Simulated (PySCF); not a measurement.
# C₂H₇FSi₂: NMR shifts, electronic excitations and K edges in gas and solvents, part 2 of 2

PySCF 2.14.0. Atoms count from 0.

### 6 Excited states and response: CAM-B3LYP/def2-SVPD in methanol

What the job is given:

```
{"job": {"kind": "uv", "xc": "CAM-B3LYP", "basis": "def2-SVPD", "solvent": "methanol", "nstates": 6, "ntriplets": 0}, "charge": 0, "multiplicity": 1}
F      2.638958    -0.670392     0.985182
Si     2.370780     0.408392    -0.205704
C      0.528557     0.496548    -0.454869
C     -0.322559    -0.240349     0.281416
Si    -2.186623    -0.207229     0.082694
H      3.074154    -0.068825    -1.430254
H      2.936906     1.720224     0.219440
H      0.127041     1.169492    -1.226977
H      0.104983    -0.904593     1.046823
H     -2.542579     0.756401    -1.002416
H     -2.698783    -1.567454    -0.269482
H     -2.842787     0.212907     1.359214
```

Level: TDDFT CAM-B3LYP/def2-SVPD, vertical, IEF-PCM methanol (non-equilibrium linear response), core orbitals frozen in the response.

The program printed:

```text
coarse grid: 10848 points
cycle   1  E = -758.7589995002  dE =  9.296e-02  |g| = 5.217e-01  |ddm| = 4.073e+00
cycle   2  E = -758.7460837249  dE =  1.292e-02  |g| = 6.515e-01  |ddm| = 1.219e+00
cycle   3  E = -758.8138347937  dE = -6.775e-02  |g| = 4.881e-02  |ddm| = 5.477e-01
cycle   4  E = -758.8143007287  dE = -4.659e-04  |g| = 2.219e-02  |ddm| = 1.267e-01
cycle   5  E = -758.8144302761  dE = -1.295e-04  |g| = 4.784e-03  |ddm| = 3.635e-02
cycle   6  E = -758.8144365308  dE = -6.255e-06  |g| = 1.059e-03  |ddm| = 8.968e-03
final grid: 95480 points
cycle   7  E = -758.9149614028  dE = -1.058e-05  |g| = 2.044e-03  |ddm| = 3.391e-02
cycle   8  E = -758.9149612853  dE =  1.175e-07  |g| = 2.243e-03  |ddm| = 5.941e-03
cycle   9  E = -758.9149625034  dE = -1.218e-06  |g| = 2.237e-04  |ddm| = 2.425e-03
cycle  10  E = -758.9149625135  dE = -1.007e-08  |g| = 9.581e-05  |ddm| = 3.239e-04
cycle  11  E = -758.9149625158  dE = -2.377e-09  |g| = 8.947e-06  |ddm| = 1.605e-04
cycle  12  E = -758.9149625159  dE = -2.524e-11  |g| = 5.154e-06  |ddm| = 2.720e-05
converged SCF energy = -758.9149625159

Static polarisability (au): isotropic 106.189, principal 88.165 93.557 136.844

Singlet excitations
state   eV       nm        f      main configurations
  1   5.9193    209.5   0.00004   H-1->L 0.97
  2   6.6265    187.1   0.73550   H->L 0.96
  3   7.1213    174.1   0.00113   H->L+1 0.92
  4   7.5735    163.7   0.05420   H-1->L+1 0.89
  5   7.7405    160.2   0.00055   H->L+2 0.77, H->L+3 0.09
  6   7.8727    157.5   0.00068   H-2->L 0.85
```

Run time: 18 s. Hardware: 1 thread, shared host.

In short: HOMO -9.31 eV, LUMO 0.19 eV; lowest singlet 5.92 eV.

### 7 TDDFT and polarisability: CAM-B3LYP/def2-SVPD in tetrahydrofuran

Settings changed since step 6:

```diff
@@ -1,2 +1,2 @@
-{"job": {"kind": "uv", "xc": "CAM-B3LYP", "basis": "def2-SVPD", "solvent": "methanol", "nstates": 6, "ntriplets": 0}, "charge": 0, "multiplicity": 1}
+{"job": {"kind": "uv", "xc": "CAM-B3LYP", "basis": "def2-SVPD", "solvent": "tetrahydrofuran", "nstates": 6, "ntriplets": 0}, "charge": 0, "multiplicity": 1}
 F      2.638958    -0.670392     0.985182
```

Method: TDDFT CAM-B3LYP/def2-SVPD, vertical, IEF-PCM tetrahydrofuran (non-equilibrium linear response), core orbitals frozen in the response.

The program printed:

```text
coarse grid: 10848 points
cycle   1  E = -758.7581094019  dE =  9.380e-02  |g| = 5.229e-01  |ddm| = 4.073e+00
cycle   2  E = -758.7444969379  dE =  1.361e-02  |g| = 6.560e-01  |ddm| = 1.219e+00
cycle   3  E = -758.8133035191  dE = -6.881e-02  |g| = 4.911e-02  |ddm| = 5.502e-01
cycle   4  E = -758.8137724424  dE = -4.689e-04  |g| = 2.244e-02  |ddm| = 1.268e-01
cycle   5  E = -758.8139044794  dE = -1.320e-04  |g| = 4.943e-03  |ddm| = 3.637e-02
cycle   6  E = -758.8139110949  dE = -6.616e-06  |g| = 1.157e-03  |ddm| = 9.094e-03
final grid: 95480 points
cycle   7  E = -758.9144372050  dE = -1.053e-05  |g| = 2.092e-03  |ddm| = 3.402e-02
cycle   8  E = -758.9144370088  dE =  1.962e-07  |g| = 2.351e-03  |ddm| = 6.050e-03
cycle   9  E = -758.9144383543  dE = -1.346e-06  |g| = 2.246e-04  |ddm| = 2.554e-03
cycle  10  E = -758.9144383648  dE = -1.047e-08  |g| = 9.522e-05  |ddm| = 3.284e-04
cycle  11  E = -758.9144383672  dE = -2.384e-09  |g| = 9.153e-06  |ddm| = 1.601e-04
cycle  12  E = -758.9144383672  dE = -2.592e-11  |g| = 5.418e-06  |ddm| = 2.659e-05
converged SCF energy = -758.9144383672

Static polarisability (au): isotropic 101.227, principal 83.020 88.644 132.015

Singlet excitations
state   eV       nm        f      main configurations
  1   5.9194    209.5   0.00004   H-1->L 0.97
  2   6.6025    187.8   0.75505   H->L 0.96
  3   7.1252    174.0   0.00112   H->L+1 0.92
  4   7.5797    163.6   0.05517   H-1->L+1 0.89
  5   7.7274    160.4   0.00058   H->L+2 0.78
  6   7.8698    157.5   0.00075   H-2->L 0.85
```

It took 18 s on 1 thread, shared host.

In short: HOMO -9.33 eV, LUMO 0.17 eV; lowest singlet 5.92 eV.

### 8 Core excitations: BHandHLYP/def2-SVPD+aug-pcX-1+pcseg-1

Settings changed since step 7:

```diff
@@ -1,2 +1,2 @@
-{"job": {"kind": "uv", "xc": "CAM-B3LYP", "basis": "def2-SVPD", "solvent": "tetrahydrofuran", "nstates": 6, "ntriplets": 0}, "charge": 0, "multiplicity": 1}
+{"job": {"kind": "xas", "xc": "BHandHLYP", "basis": {"default": "aug-pcX-1", "H": "pcseg-1", "Si": "def2-SVPD"}}, "charge": 0, "multiplicity": 1}
 F      2.638958    -0.670392     0.985182
```

With the program's defaults for keys left out, this is: core-valence-separated TDA BHandHLYP/aug-pcX-1 H:pcseg-1 Si:def2-SVPD, K edges, non-relativistic, gas phase.

The program printed:

```text
coarse grid: 10848 points
cycle   1  E = -758.8720048844  dE =  8.054e-02  |g| = 5.310e-01  |ddm| = 3.494e+00
cycle   2  E = -758.8721954326  dE = -1.905e-04  |g| = 6.166e-01  |ddm| = 8.472e-01
cycle   3  E = -758.9277083858  dE = -5.551e-02  |g| = 4.357e-02  |ddm| = 3.686e-01
cycle   4  E = -758.9280359651  dE = -3.276e-04  |g| = 2.397e-02  |ddm| = 7.330e-02
cycle   5  E = -758.9281723878  dE = -1.364e-04  |g| = 6.220e-03  |ddm| = 2.809e-02
cycle   6  E = -758.9281818811  dE = -9.493e-06  |g| = 1.698e-03  |ddm| = 7.613e-03
final grid: 95480 points
cycle   7  E = -758.9885495143  dE = -4.016e-05  |g| = 2.464e-03  |ddm| = 2.139e-02
cycle   8  E = -758.9885490324  dE =  4.819e-07  |g| = 2.504e-03  |ddm| = 4.439e-03
cycle   9  E = -758.9885505611  dE = -1.529e-06  |g| = 3.715e-04  |ddm| = 2.323e-03
cycle  10  E = -758.9885505924  dE = -3.135e-08  |g| = 1.248e-04  |ddm| = 3.997e-04
cycle  11  E = -758.9885505959  dE = -3.524e-09  |g| = 1.369e-05  |ddm| = 1.167e-04
cycle  12  E = -758.9885505960  dE = -4.411e-11  |g| = 6.907e-06  |ddm| = 2.463e-05
converged SCF energy = -758.9885505960

C K edge
   eV          f      from atoms
  281.900   0.05522   C3
  281.994   0.05966   C2
  285.879   0.00080   C2
  285.957   0.01642   C2
  286.022   0.00392   C3
  286.579   0.02692   C3
  286.793   0.02476   C2
  286.948   0.00150   C3
  287.039   0.00715   C3
  287.332   0.00475   C3
  287.392   0.00646   C3
  287.429   0.00679   C2

F K edge
   eV          f      from atoms
  684.751   0.01188   F0
  685.748   0.00041   F0
  686.509   0.00888   F0
  687.066   0.01034   F0
  687.374   0.01509   F0
  687.436   0.00102   F0
  687.910   0.00120   F0
  688.190   0.00017   F0
```

It took 12 s on 1 thread, shared host.

### 9 Side by side: NMR shifts

Shifts (ppm) of some atoms, chosen among heavy atoms and hydrogens apart, with basis size and wall time:

| run | C2 | C3 | H8 | H7 | F0 | Si1 | Si4 | functions | time |
| --- | --- | --- | --- | --- | --- | --- | --- | --- | --- |
| PBE0/pcSseg-1 in methanol | 159.0 | 157.4 | 7.34 | 7.15 | -229.1 | -8.3 | -64.4 | 134 | 12 s |
| PBE0/pcSseg-1 in tetrahydrofuran | 158.4 | 157.4 | 7.35 | 7.10 | -229.2 | -8.6 | -64.2 | 134 | 11 s |

The continuum's effect on the ground state:

| solvent | ε | polarisation energy (Eh) | μ (D) |
| --- | --- | --- | --- |
| tetrahydrofuran | 7.43 | -0.0030 | 1.69 |
| methanol | 32.61 | -0.0036 | 1.75 |

### 10 Comparing the runs: electronic excitations

Excitations and ground-state properties, with basis size and wall time:

| run | lowest singlet (eV) | brightest (eV) | f | gap (eV) | α (Å³) | μ (D) | functions | time |
| --- | --- | --- | --- | --- | --- | --- | --- | --- |
| CAM-B3LYP/def2-SVPD | 5.93 | 6.74 | 0.610 | 9.48 | 11.94 | 1.45 | 167 | 22 s |
| CAM-B3LYP/def2-SVPD in methanol | 5.92 | 6.63 | 0.736 | 9.50 | 15.74 | 1.85 | 167 | 18 s |
| CAM-B3LYP/def2-SVPD in tetrahydrofuran | 5.92 | 6.60 | 0.755 | 9.50 | 15.00 | 1.77 | 167 | 18 s |

The continuum's effect on the ground state:

| solvent | ε | polarisation energy (Eh) | μ (D) |
| --- | --- | --- | --- |
| tetrahydrofuran | 7.43 | -0.0030 | 1.77 |
| methanol | 32.61 | -0.0036 | 1.85 |

### 11 Outcome

This closing draws on all 2 parts.

| quantity | value |
| --- | --- |
| point group | Cs |
| rotational constants (main isotopes) | 9.27, 1.13, 1.03 GHz |
| ¹³C shifts against TMS (PBE0/pcSseg-1, methanol) | 159.0, 157.4 ppm |
| ¹H shifts against TMS (PBE0/pcSseg-1, methanol, means over atoms taken as alike) | 7.34, 7.15, 5.25, 4.21 ppm |
| ¹⁹F shifts against CFCl3 (PBE0/pcSseg-1, methanol) | -229.1 ppm |
| ²⁹Si shifts against TMS (PBE0/pcSseg-1, methanol) | -8.3, -64.4 ppm |
| lowest singlet (CAM-B3LYP/def2-SVPD) | 5.93 eV (209 nm), f = 0.000 |
| brightest single state of those computed | state 2, 6.74 eV, f = 0.610 |
| C K edge | first line 281.90 eV, strongest 281.99 eV (f = 0.060) |
| F K edge | first line 684.75 eV, strongest 687.37 eV (f = 0.015) |
| range of the shift of C2 | 158.4 to 159.0 ppm |
| range of the lowest singlet | 5.92 to 5.93 eV |

In words: Relaxing lowered the energy by 0.109 eV in 5 steps; the close pair that moved most is Si1–H6, from 1.457 to 1.491 Å. At PBE0/pcSseg-1: Shielding is most anisotropic at C3 (span 290 ppm, paramagnetic term -232 ppm). The lowest singlet, at 5.93 eV, is HOMO−1→LUMO 0.97 and is dark; of the 6 states computed, the strongest absorption comes from state 2 at 6.74 eV. At the C edge the strongest single line lifts a 1s electron of C2 into LUMO (weight 0.89), 0.1 eV above the first line. At the F edge the strongest single line lifts a 1s electron of F0 into several orbitals, led by LUMO+9 (weight 0.41), 2.6 eV above the first line. Absolute edge energies from this method are off by several eV; spacings are better. In ppm, C2 moves most: its shift spreads over 0.6 ppm, from 158.4 (PBE0/pcSseg-1 in tetrahydrofuran) to 159.0 (PBE0/pcSseg-1 in methanol). Part of that comes from the computed reference. The continuum holds electrostatics alone: no hydrogen bonds to the solvent, and the gas-phase geometry is kept. The lowest singlet runs from 5.92 eV (CAM-B3LYP/def2-SVPD in methanol) to 5.93 eV (CAM-B3LYP/def2-SVPD), while the orbital gap spans 9.48 to 9.50 eV. The lowest state need not be the same one in every run.
